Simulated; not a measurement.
# Li2W: one candidate structure, part 2 of 3

Where does Li2W go from the start given, Cu2Sb type (P4/nmm, No. 129)?

DFT PBE, scalar-relativistic, plane waves, PAW. The steps go on from the part before.

### Step 3. Rough relaxation on the coarse mesh

Contents of input.yaml:

```yaml
crystal:
  lattice:
    - [3.6544995088, 0.0, 0.0]
    - [0.0, 3.6544995088, 0.0]
    - [0.0, 0.0, 5.5760412095]
  atoms:
    - { symbol: Li, position: [0.0, 0.0, 0.0] }
    - { symbol: Li, position: [0.5, 0.5, 0.0] }
    - { symbol: Li, position: [0.0, 0.5, 0.27] }
    - { symbol: Li, position: [0.5, 0.0, 0.73] }
    - { symbol: W, position: [0.0, 0.5, 0.7] }
    - { symbol: W, position: [0.5, 0.0, 0.3] }
basis:
  ecutwfc: 420
kpoints:
  mp_grid: { grid: [6, 6, 4] }
hamiltonian:
  xc: pbe
scf:
  occupations: { method: gaussian, width: 0.1 }
  lower_state_search: "off"
output:
  forces: true
  stress: true
  eigenvalues: true
relax:
  adjacent_minimum: "off"
  f_tol: 0.04
  max_steps: 70
  cell: { stress_tol: 0.4 }
```

Command:

```bash
> dft run input.yaml --threads 1 --pin off --max-ram 2560MiB --backend cpu --events-out ev --progress --plain --runs-dir out
```

The program printed:

```text
Warning: RAYON_NUM_THREADS=1 ignored (pool sized by the plan → 1); use --threads N
Engine: dft, aarch64-unknown-linux-gnu
Pseudopotentials: kind: paw
Pseudopotential: Li, paw, valence charge 3, recommended cutoff 420 eV (normal), Li.paw
Pseudopotential: W, paw, valence charge 14, recommended cutoff 420 eV (normal), W.paw
Functional definition: PBE
  parameter kappa = 0.804
  parameter beta = 0.06672455060314922
  exchange = pbe_x(kappa = kappa, mu = beta*pi^2/3)
  correlation = pbe_c(beta = beta)
Crystal: 6 atoms, lattice volume = 74.470 Å³
Basis set: ecut = 420 eV, 1451 PW (Γ), exchange–correlation on 50×50×80 points (8 copies of the dense FFT grid, shifted against one another)
Bands: 26, of which v1, the nominal top of the filled ones, is band 20 counted from 1 (19 counted from 0)
Symmetry: 16 space group operations
Space group: P4/nmm (ITA 129), of the structure as read, at distance tolerance 4.2e-5 Å
k-points: 30 of 144
Non-local potential: Li, projectors of the file, l = 0: 3, l = 1: 2, l = 2: 1
Non-local potential: W, projectors of the file, l = 0: 3, l = 1: 2, l = 2: 2, l = 3: 1
PAW form: soft (Blöchl's): semilocal exchange-correlation on the pseudo side does not see the compensation charge
PAW one-centre angular grid: Li, 110 points (default); XC on 64 Gauss nodes
PAW one-centre angular grid: W, 590 points (default); XC on 64 Gauss nodes
Initial density: superposition of atomic densities (neutral atoms: chi_scale 0, normalization atom), corrected by the library's trained network
Initial wavefunctions: pseudopotential atomic-orbital guess
Functional: x = pbe(κ = 0.804, μ = 0.2195149727645171), c = pbe(β = 0.06672455060314922)
SCF iter   1: F=—  HF=-21579.629616 eV  |F-HF|=—  |Δ(HF+E_count)|=         —  Δρ=6.07e-3  dr2=6.73e-2  ethr=1.77e-3  ⟨swp⟩=5.5  Hψ=3155  notcnv=0
preconditioner: auto → Kerker (q_TF=auto, 2.460 Å⁻¹)  [metal: Δε(μ)=0.029 eV  Ē_g=3.264 eV  σ=0.100 eV  W_gap=0.16  n_scr=20 (ndim 8)  ℏωp=17.2 eV  f_vac=0.000  D(μ)=3.33/eV (n_scr^D=36)]
SCF iter   2: F=—  HF=-21579.621024 eV  |F-HF|=—  |Δ(HF+E_count)|=   8.59e-3  Δρ=3.67e-3  dr2=2.54e-2  ethr=1.68e-4  ⟨swp⟩=1.0  Hψ=1020  notcnv=0
SCF iter   3: F=—  HF=-21579.616488 eV  |F-HF|=—  |Δ(HF+E_count)|=   4.54e-3  Δρ=5.37e-4  dr2=2.22e-4  ethr=6.35e-5  ⟨swp⟩=2.0  Hψ=970  notcnv=0
SCF iter   4: F=—  HF=-21579.616467 eV  |F-HF|=—  |Δ(HF+E_count)|=   2.14e-5  Δρ=1.42e-4  dr2=2.57e-5  ethr=5.56e-7  ⟨swp⟩=2.3  Hψ=1145  notcnv=0
SCF iter   5: F=—  HF=-21579.616431 eV  |F-HF|=—  |Δ(HF+E_count)|=   3.53e-5  Δρ=3.05e-5  dr2=7.71e-7  ethr=6.42e-8  ⟨swp⟩=2.0  Hψ=953  notcnv=0
SCF iter   6: F=-21579.616431 eV  HF=-21579.616431 eV  |F-HF|=1.41e-8  |Δ(HF+E_count)|=   2.92e-8  Δρ=7.71e-6  dr2=4.62e-8  ethr=2.50e-10  ⟨swp⟩=7.6  Hψ=3154  notcnv=0
SCF 1 converged in 6 iterations: F = -21579.616431 eV  dr2 = 4.62e-8
relax step   1: F+E_penalty+E_count = -21579.61643134 eV  Δ(F+E_penalty+E_count) = +0.000e0 eV  max|allowed force component| = 3.137e0 eV/Å  Δτ_max = 0.0000 Å  P = +9.135 GPa  Ω = 74.470 Å³  (6 SCF iters, dr2 threshold 1.00e-7 eV, accepted)
Crystal: 6 atoms, lattice volume = 77.044 Å³
Basis set: ecut = 420 eV, 1507 PW (Γ), exchange–correlation on 50×50×80 points (8 copies of the dense FFT grid, shifted against one another)
Initial density: handed on by an earlier stage of this run
Initial wavefunctions: those handed on with the density
iter 1 solved again at ethr=2.60e-4 eV; its pass at ethr=3.10e-3 eV (dr2=1.04e-1 eV) is discarded
SCF iter   1: F=—  HF=-21581.159785 eV  |F-HF|=—  |Δ(HF+E_count)|=         —  Δρ=1.32e-2  dr2=1.04e-1  ethr=2.60e-4  ⟨swp⟩=1.0  Hψ=3843  notcnv=0
preconditioner: auto → Kerker (q_TF=auto, 2.446 Å⁻¹)  [metal: Δε(μ)=0.008 eV  Ē_g=3.346 eV  σ=0.100 eV  W_gap=0.04  n_scr=20 (ndim 8)  ℏωp=16.9 eV  f_vac=0.000  D(μ)=6.26/eV (n_scr^D=74)]
SCF iter   2: F=—  HF=-21581.151142 eV  |F-HF|=—  |Δ(HF+E_count)|=   8.64e-3  Δρ=7.89e-3  dr2=4.35e-2  ethr=2.59e-4  ⟨swp⟩=1.0  Hψ=780  notcnv=0
SCF iter   3: F=—  HF=-21581.145634 eV  |F-HF|=—  |Δ(HF+E_count)|=   5.51e-3  Δρ=9.30e-4  dr2=1.12e-3  ethr=1.09e-4  ⟨swp⟩=2.1  Hψ=868  notcnv=0
SCF iter   4: F=—  HF=-21581.145534 eV  |F-HF|=—  |Δ(HF+E_count)|=   9.98e-5  Δρ=2.31e-4  dr2=2.97e-5  ethr=2.81e-6  ⟨swp⟩=2.2  Hψ=1016  notcnv=0
SCF iter   5: F=—  HF=-21581.145525 eV  |F-HF|=—  |Δ(HF+E_count)|=   9.28e-6  Δρ=4.60e-5  dr2=1.66e-6  ethr=7.42e-8  ⟨swp⟩=2.2  Hψ=1153  notcnv=0
SCF iter   6: F=-21581.145525 eV  HF=-21581.145525 eV  |F-HF|=1.07e-8  |Δ(HF+E_count)|=   1.90e-7  Δρ=5.18e-6  dr2=2.37e-8  ethr=1.50e-9  ⟨swp⟩=5.1  Hψ=3017  notcnv=0
SCF 2 converged in 6 iterations: F = -21581.145525 eV  dr2 = 2.37e-8
relax step   2: F+E_penalty+E_count = -21581.14552536 eV  Δ(F+E_penalty+E_count) = -1.529e0 eV  max|allowed force component| = 3.116e0 eV/Å  Δτ_max = 0.1979 Å  P = +3.315 GPa  Ω = 77.044 Å³  energy of the carried Pulay correction = -3.501e-4 eV  (6 SCF iters, dr2 threshold 6.00e-7 eV, accepted)
Crystal: 6 atoms, lattice volume = 79.476 Å³
Basis set: ecut = 420 eV, 1555 PW (Γ), exchange–correlation on 50×50×80 points (8 copies of the dense FFT grid, shifted against one another)
iter 1 solved again at ethr=3.14e-4 eV; its pass at ethr=3.10e-3 eV (dr2=1.26e-1 eV) is discarded
SCF iter   1: F=—  HF=-21582.606532 eV  |F-HF|=—  |Δ(HF+E_count)|=         —  Δρ=1.42e-2  dr2=1.30e-1  ethr=3.14e-4  ⟨swp⟩=1.0  Hψ=3824  notcnv=0
preconditioner: auto → Kerker (q_TF=auto, 2.433 Å⁻¹)  [metal: Δε(μ)=0.008 eV  Ē_g=3.586 eV  σ=0.100 eV  W_gap=0.04  n_scr=20 (ndim 8)  ℏωp=16.7 eV  f_vac=0.000  D(μ)=6.33/eV (n_scr^D=66)]
SCF iter   2: F=—  HF=-21582.591931 eV  |F-HF|=—  |Δ(HF+E_count)|=   1.46e-2  Δρ=8.41e-3  dr2=4.42e-2  ethr=3.14e-4  ⟨swp⟩=1.0  Hψ=780  notcnv=0
SCF iter   3: F=—  HF=-21582.585293 eV  |F-HF|=—  |Δ(HF+E_count)|=   6.64e-3  Δρ=1.05e-3  dr2=1.98e-3  ethr=1.10e-4  ⟨swp⟩=2.3  Hψ=1056  notcnv=0
SCF iter   4: F=—  HF=-21582.585082 eV  |F-HF|=—  |Δ(HF+E_count)|=   2.11e-4  Δρ=2.02e-4  dr2=4.33e-5  ethr=4.95e-6  ⟨swp⟩=2.2  Hψ=960  notcnv=0
SCF iter   5: F=—  HF=-21582.585079 eV  |F-HF|=—  |Δ(HF+E_count)|=   2.51e-6  Δρ=6.02e-5  dr2=2.45e-6  ethr=1.08e-7  ⟨swp⟩=2.4  Hψ=1130  notcnv=0
SCF iter   6: F=-21582.585080 eV  HF=-21582.585080 eV  |F-HF|=5.30e-9  |Δ(HF+E_count)|=   2.54e-7  Δρ=8.00e-6  dr2=3.22e-8  ethr=1.50e-9  ⟨swp⟩=5.5  Hψ=3250  notcnv=0
SCF 3 converged in 6 iterations: F = -21582.585080 eV  dr2 = 3.22e-8
relax step   3: F+E_penalty+E_count = -21582.58507963 eV  Δ(F+E_penalty+E_count) = -1.440e0 eV  max|allowed force component| = 2.283e0 eV/Å  Δτ_max = 0.1951 Å  P = -0.040 GPa  Ω = 79.476 Å³  energy of the carried Pulay correction = -6.702e-4 eV  (6 SCF iters, dr2 threshold 6.00e-7 eV, accepted)
[... from here on, the SCF cycles and remarks between the steps are left out ...]
relax step   4: F+E_penalty+E_count = -21583.56082448 eV  Δ(F+E_penalty+E_count) = -9.757e-1 eV  max|allowed force component| = 1.374e0 eV/Å  Δτ_max = 0.1937 Å  P = +1.349 GPa  Ω = 80.627 Å³  energy of the carried Pulay correction = -8.182e-4 eV  (6 SCF iters, dr2 threshold 6.00e-7 eV, accepted)
relax step   5: F+E_penalty+E_count = -21584.06001358 eV  Δ(F+E_penalty+E_count) = -4.992e-1 eV  max|allowed force component| = 9.711e-1 eV/Å  Δτ_max = 0.0818 Å  P = +1.890 GPa  Ω = 82.238 Å³  energy of the carried Pulay correction = -1.022e-3 eV  (6 SCF iters, dr2 threshold 6.00e-7 eV, accepted)
relax step   6: F+E_penalty+E_count = -21584.43124331 eV  Δ(F+E_penalty+E_count) = -3.712e-1 eV  max|allowed force component| = 6.725e-1 eV/Å  Δτ_max = 0.0240 Å  P = +2.198 GPa  Ω = 82.439 Å³  energy of the carried Pulay correction = -1.047e-3 eV  (6 SCF iters, dr2 threshold 6.00e-7 eV, accepted)
relax step   7: F+E_penalty+E_count = -21584.71662366 eV  Δ(F+E_penalty+E_count) = -2.854e-1 eV  max|allowed force component| = 2.000e-1 eV/Å  Δτ_max = 0.0163 Å  P = +1.599 GPa  Ω = 82.714 Å³  energy of the carried Pulay correction = -1.081e-3 eV  (6 SCF iters, dr2 threshold 6.00e-7 eV, accepted)
relax step   8: F+E_penalty+E_count = -21584.86888008 eV  Δ(F+E_penalty+E_count) = -1.523e-1 eV  max|allowed force component| = 2.329e-1 eV/Å  Δτ_max = 0.0240 Å  P = +1.907 GPa  Ω = 83.697 Å³  energy of the carried Pulay correction = -1.202e-3 eV  (6 SCF iters, dr2 threshold 6.00e-7 eV, accepted)
relax step   9: F+E_penalty+E_count = -21584.92321558 eV  Δ(F+E_penalty+E_count) = -5.434e-2 eV  max|allowed force component| = 1.245e-1 eV/Å  Δτ_max = 0.0217 Å  P = -0.794 GPa  Ω = 86.232 Å³  energy of the carried Pulay correction = -1.509e-3 eV  (6 SCF iters, dr2 threshold 6.00e-7 eV, accepted)
relax step  10: F+E_penalty+E_count = -21584.92595538 eV  Δ(F+E_penalty+E_count) = -2.740e-3 eV  max|allowed force component| = 1.204e-2 eV/Å  Δτ_max = 0.0091 Å  P = +0.089 GPa  Ω = 85.712 Å³  energy of the carried Pulay correction = -1.447e-3 eV  (6 SCF iters, dr2 threshold 6.00e-7 eV, accepted)
relax step  11: F+E_penalty+E_count = -21585.08338644 eV  Δ(F+E_penalty+E_count) = -1.574e-1 eV  max|allowed force component| = 4.179e-2 eV/Å  Δτ_max = 0.0000 Å  P = +2.328 GPa  Ω = 85.712 Å³  stress off target by 6.09e0 GPa  SCF on the basis re-selected at this cell (its energy is not comparable with the rows above)  (6 SCF iters)
relax step  12: F+E_penalty+E_count = -21585.18915574 eV  Δ(F+E_penalty+E_count) = -1.058e-1 eV  max|allowed force component| = 2.947e-2 eV/Å  Δτ_max = 0.0236 Å  P = +1.398 GPa  Ω = 88.532 Å³  energy of the carried Pulay correction = -4.249e-4 eV  (6 SCF iters, dr2 threshold 6.00e-7 eV, accepted)
relax step  13: F+E_penalty+E_count = -21585.26039248 eV  Δ(F+E_penalty+E_count) = -7.124e-2 eV  max|allowed force component| = 6.044e-2 eV/Å  Δτ_max = 0.0257 Å  P = +1.036 GPa  Ω = 90.728 Å³  energy of the carried Pulay correction = -7.495e-4 eV  (6 SCF iters, dr2 threshold 6.00e-7 eV, accepted)
relax step  14: F+E_penalty+E_count = -21585.30269559 eV  Δ(F+E_penalty+E_count) = -4.230e-2 eV  max|allowed force component| = 1.814e-1 eV/Å  Δτ_max = 0.0207 Å  P = +0.815 GPa  Ω = 93.369 Å³  energy of the carried Pulay correction = -1.139e-3 eV  (6 SCF iters, dr2 threshold 6.00e-7 eV, accepted)
relax step  15: F+E_penalty+E_count = -21585.31900932 eV  Δ(F+E_penalty+E_count) = -1.631e-2 eV  max|allowed force component| = 1.843e-1 eV/Å  Δτ_max = 0.0061 Å  P = -0.245 GPa  Ω = 95.824 Å³  energy of the carried Pulay correction = -1.496e-3 eV  (6 SCF iters, dr2 threshold 6.00e-7 eV, accepted)
relax step  16: F+E_penalty+E_count = -21585.32070402 eV  Δ(F+E_penalty+E_count) = -1.695e-3 eV  max|allowed force component| = 6.300e-2 eV/Å  Δτ_max = 0.0121 Å  P = +0.057 GPa  Ω = 96.543 Å³  energy of the carried Pulay correction = -1.601e-3 eV  (6 SCF iters, dr2 threshold 6.00e-7 eV, accepted)
relax step  17: F+E_penalty+E_count = -21585.32099120 eV  Δ(F+E_penalty+E_count) = -2.872e-4 eV  max|allowed force component| = 1.556e-3 eV/Å  Δτ_max = 0.0028 Å  P = -0.004 GPa  Ω = 96.327 Å³  energy of the carried Pulay correction = -1.569e-3 eV  (6 SCF iters, dr2 threshold 2.48e-7 eV, accepted)
Basis set: ecut = 420 eV, 1877 PW (Γ), exchange–correlation on 48×48×120 points (8 copies of the dense FFT grid, shifted against one another)
iter 1 solved again at ethr=2.55e-7 eV; its pass at ethr=3.10e-3 eV (dr2=1.02e-4 eV) is discarded
SCF iter   1: F=—  HF=-21585.324338 eV  |F-HF|=—  |Δ(HF+E_count)|=         —  Δρ=4.92e-4  dr2=1.22e-5  ethr=2.55e-7  ⟨swp⟩=2.9  Hψ=4908  notcnv=0
preconditioner: auto → Kerker (q_TF=auto, 2.357 Å⁻¹)  [metal: Δε(μ)=0.083 eV  Ē_g=4.168 eV  σ=0.100 eV  W_gap=0.44  n_scr=18 (ndim 8)  ℏωp=15.1 eV  f_vac=0.000  D(μ)=2.06/eV (n_scr^D=8)]
SCF iter   2: F=—  HF=-21585.325030 eV  |F-HF|=—  |Δ(HF+E_count)|=   6.91e-4  Δρ=2.51e-4  dr2=2.32e-6  ethr=3.04e-8  ⟨swp⟩=2.3  Hψ=1054  notcnv=0
SCF iter   3: F=—  HF=-21585.325302 eV  |F-HF|=—  |Δ(HF+E_count)|=   2.73e-4  Δρ=2.57e-5  dr2=1.06e-6  ethr=5.80e-9  ⟨swp⟩=2.0  Hψ=1315  notcnv=0
SCF iter   4: F=—  HF=-21585.325305 eV  |F-HF|=—  |Δ(HF+E_count)|=   2.14e-6  Δρ=5.45e-6  dr2=2.00e-8  ethr=2.65e-9  ⟨swp⟩=1.7  Hψ=813  notcnv=0
iter 5 did not close the SCF: its close was put off for the readings that it lacked (scf_convergence_deferred on its scf_iter line)
SCF iter   5: F=-21585.325305 eV  HF=-21585.325305 eV  |F-HF|=2.12e-9  |Δ(HF+E_count)|=   6.02e-8  Δρ=1.66e-6  dr2=3.26e-9  ethr=4.99e-11  ⟨swp⟩=2.1  Hψ=875  notcnv=0
SCF iter   6: F=-21585.325305 eV  HF=-21585.325305 eV  |F-HF|=1.35e-10  |Δ(HF+E_count)|=   3.83e-9  Δρ=3.47e-7  dr2=3.53e-10  ethr=8.14e-12  ⟨swp⟩=2.4  Hψ=2350  notcnv=0
SCF 18 converged in 6 iterations: F = -21585.325305 eV  dr2 = 3.53e-10
relax step  18: F+E_penalty+E_count = -21585.32530465 eV  Δ(F+E_penalty+E_count) = -4.313e-3 eV  max|allowed force component| = 2.730e-3 eV/Å  Δτ_max = 0.0000 Å  P = +0.062 GPa  Ω = 96.327 Å³  stress off target by 1.75e-1 GPa  SCF on the basis re-selected at this cell (its energy is not comparable with the rows above)  (6 SCF iters)
basis re-selected at this cell: Δ(F+E_penalty+E_count) = -4.313e-3 eV, ΔP = +0.066 GPa vs the last step (what re-selecting the basis moved, of the pressure what is left beyond the Pulay correction that the steps carried, after the strain that the cell walked since its last selection, with what the two solves' SCF thresholds leave and, on support functions, any second-order correction that the steps lacked; it is no measure of the basis error at this ecutwfc). The dense FFT grid was sized anew with the basis: this SCF ran on 24×24×60 points, the steps before it on 24×24×50, so part of this shift can come from that change (see relax.cell in the input reference). This SCF's stress stands 1.75e-1 GPa from its target on what of the cell is left free (relax.cell.stress_tol is 4.00e-1 GPa) and its largest allowed force component is 2.73e-3 eV/Å (relax.f_tol is 4.00e-2 eV/Å): within both
SCF converged after 6 iterations
Free energy (F): -21585.325305 eV
Harris-Foulkes:  -21585.325305 eV  (|F-HF|=1.35e-10)
Internal energy: -21585.314982 eV  (E = F + TS)
E sigma→0 (E₀):  -21585.320143 eV
Entropy (-TS):   -0.010323 eV (-1.720 meV/atom)
Fermi energy:    8.307286 eV
--- Per-component energies (eV) ---
  E_band       = -819.969278
  E_kinetic    = 983.118343
  E_local      = -4602.231343  (includes V_loc(G=0)·N_el)
  E_nonlocal   = -127.523115
  E_hartree    = 1877.316517
  E_xc         = -572.449536
  E_vxc        = -527.248391  (∫ρ·V_xc dr)
  E_paw        = -17209.565772  (= ΣΔE_a)
  E_vpaw       = -300.716587  (= ΣTr[D̂ρ^β])
  E_aug_tail   = -0.000102  (compensation charges beyond the density's cutoff)
  E_ewald      = -1933.979973
  E_smearing   = -0.010323  (= −TS)
  E_closure    = 0.000000  (closes the sum)
  Σ components = -21585.325305   (vs F -21585.325305, Δ=0.00e0)
--- Forces (eV/Å), atoms counted from 1 ---
  atom   1  Li     0.00000000     0.00000000    -0.00000000
  atom   2  Li    -0.00000000    -0.00000000    -0.00000000
  atom   3  Li     0.00000000    -0.00000000    -0.00110233
  atom   4  Li    -0.00000000     0.00000000     0.00110233
  atom   5  W     -0.00000000    -0.00000000    -0.00272985
  atom   6  W      0.00000000     0.00000000     0.00272985
  max |Σ_I F_I| component: 1.43e-17 eV/Å
--- Stress (GPa, compression-positive) ---
        0.005746      -0.000000       0.000000
       -0.000000       0.005746      -0.000000
        0.000000      -0.000000       0.174890
  P = ⅓ Tr σ = 0.0621 GPa (0.621 kbar)
--- Band table (eV; the first three rows and the last of 30) ---
  k-point 0: bands = ["-65.4197", "-65.2278", "-38.1146", "-37.9521", "-37.0787", "-37.0773", "-29.9138", "-29.9138", "-29.7618", "-29.5272", "-29.0766", "-29.0766", "1.3855", "3.9957", "5.0523", "5.1892", "6.1330", "7.0078", "8.6179", "8.6179", "8.9197", "9.1433", "9.1433", "10.0342", "10.9993", "13.1307"]
  k-point 1: bands = ["-65.4197", "-65.2278", "-38.1146", "-37.9521", "-37.0785", "-37.0775", "-29.9138", "-29.9138", "-29.7618", "-29.5272", "-29.0766", "-29.0766", "1.3893", "3.9956", "4.8147", "5.3479", "6.3095", "7.0078", "8.6197", "8.6197", "8.9818", "9.1364", "9.1364", "10.0356", "10.5145", "13.1307"]
  k-point 2: bands = ["-65.4197", "-65.2278", "-38.1146", "-37.9521", "-37.0781", "-37.0779", "-29.9138", "-29.9138", "-29.7618", "-29.5272", "-29.0766", "-29.0766", "1.3932", "3.9955", "4.6881", "5.3999", "6.4919", "7.0079", "8.6215", "8.6215", "9.0974", "9.1295", "9.1295", "10.0347", "10.0371", "13.1306"]
  k-point 29: bands = ["-65.3164", "-65.3164", "-38.0287", "-38.0287", "-37.0734", "-37.0734", "-30.1605", "-30.1605", "-29.6269", "-29.6269", "-29.0409", "-29.0409", "5.0209", "5.0209", "6.8197", "6.8197", "7.0542", "7.0542", "8.2450", "8.2450", "9.1162", "9.1162", "9.5880", "9.5880", "11.1574", "11.1574"]
--- Relaxed structure (16 steps of the walk, 16 accepted, 2 SCFs on fresh bases) ---
  F+E_penalty+E_count = -21585.32530465 eV   max|allowed force component| = 2.730e-3 eV/Å   (the final SCF, on the basis selected at the relaxed cell)
  cell:  # Å, volume = 96.3271 Å³
    - [3.3537354861107542, 4.899491092722548e-34, 7.464011197048808e-33]
    - [-9.320305663215117e-34, 3.3537354861107542, -1.1919535516006573e-33]
    - [6.824066046226408e-33, -1.8186846399980967e-33, 8.564276261354815]
  atoms:
    - { symbol: Li, position: [-3.8037008962786526e-34, -2.173541723245359e-35, -9.714200030230427e-34] }
    - { symbol: Li, position: [0.5, 0.5, 6.476133353486953e-34] }
    - { symbol: Li, position: [-2.441710431665093e-33, 0.5, 0.24896553305583358] }
    - { symbol: Li, position: [0.5, 5.4381430644733534e-36, 0.7510344669441666] }
    - { symbol: W, position: [3.0934822045771815e-33, 0.5, 0.5663454240399957] }
    - { symbol: W, position: [0.5, 1.1202231612306363e-35, 0.43365457596000423] }
```

It took 63 s on 1 thread of Arm Neoverse V2, shared host; peak memory 0.38 GiB.

Step by step:

| step | energy from step 1 (eV/cell) | largest force component (eV/Å) | pressure (GPa) | volume (Å³) |
| --- | --- | --- | --- | --- |
| 1 | 0.0000 | 3.1373 | 9.13 | 74.47 |
| 2 | -1.5291 | 3.1159 | 3.31 | 77.04 |
| 3 | -2.9686 | 2.2827 | -0.04 | 79.48 |
| 4 | -3.9444 | 1.3744 | 1.35 | 80.63 |
| 5 | -4.4436 | 0.9711 | 1.89 | 82.24 |
| 6 | -4.8148 | 0.6725 | 2.20 | 82.44 |
| 7 | -5.1002 | 0.2000 | 1.60 | 82.71 |
| 8 | -5.2524 | 0.2329 | 1.91 | 83.70 |
| 9 | -5.3068 | 0.1245 | -0.79 | 86.23 |
| 10 | -5.3095 | 0.0120 | 0.09 | 85.71 |
| 11 | -5.4670 | 0.0418 | 2.33 | 85.71 |
| 12 | -5.5727 | 0.0295 | 1.40 | 88.53 |
| 13 | -5.6440 | 0.0604 | 1.04 | 90.73 |
| 14 | -5.6863 | 0.1814 | 0.82 | 93.37 |
| 15 | -5.7026 | 0.1843 | -0.25 | 95.82 |
| 16 | -5.7043 | 0.0630 | 0.06 | 96.54 |
| 17 | -5.7046 | 0.0016 | 0.00 | 96.33 |
| 18 | -5.7089 | 0.0027 | 0.06 | 96.33 |

Step 1 is the start. Steps 11, 18 each repeat the geometry before them on a plane-wave basis chosen anew, so the energy can jump there without any move.

|  | before | after | change |
| --- | --- | --- | --- |
| a (Å) | 3.654 | 3.354 | -8.2 % |
| b (Å) | 3.654 | 3.354 | -8.2 % |
| c (Å) | 5.576 | 8.564 | +53.6 % |
| volume (Å³/atom) | 12.41 | 16.05 | +29.4 % |
| shortest distance (Å) | 2.368 | 2.371 | +0.2 % |
| space group (0.01 Å) | P4/nmm | P4/nmm | same |

The run keeps the 16 symmetry operations of the start, so it could not have lowered the symmetry.

(Part 2 of 3 ends here.)
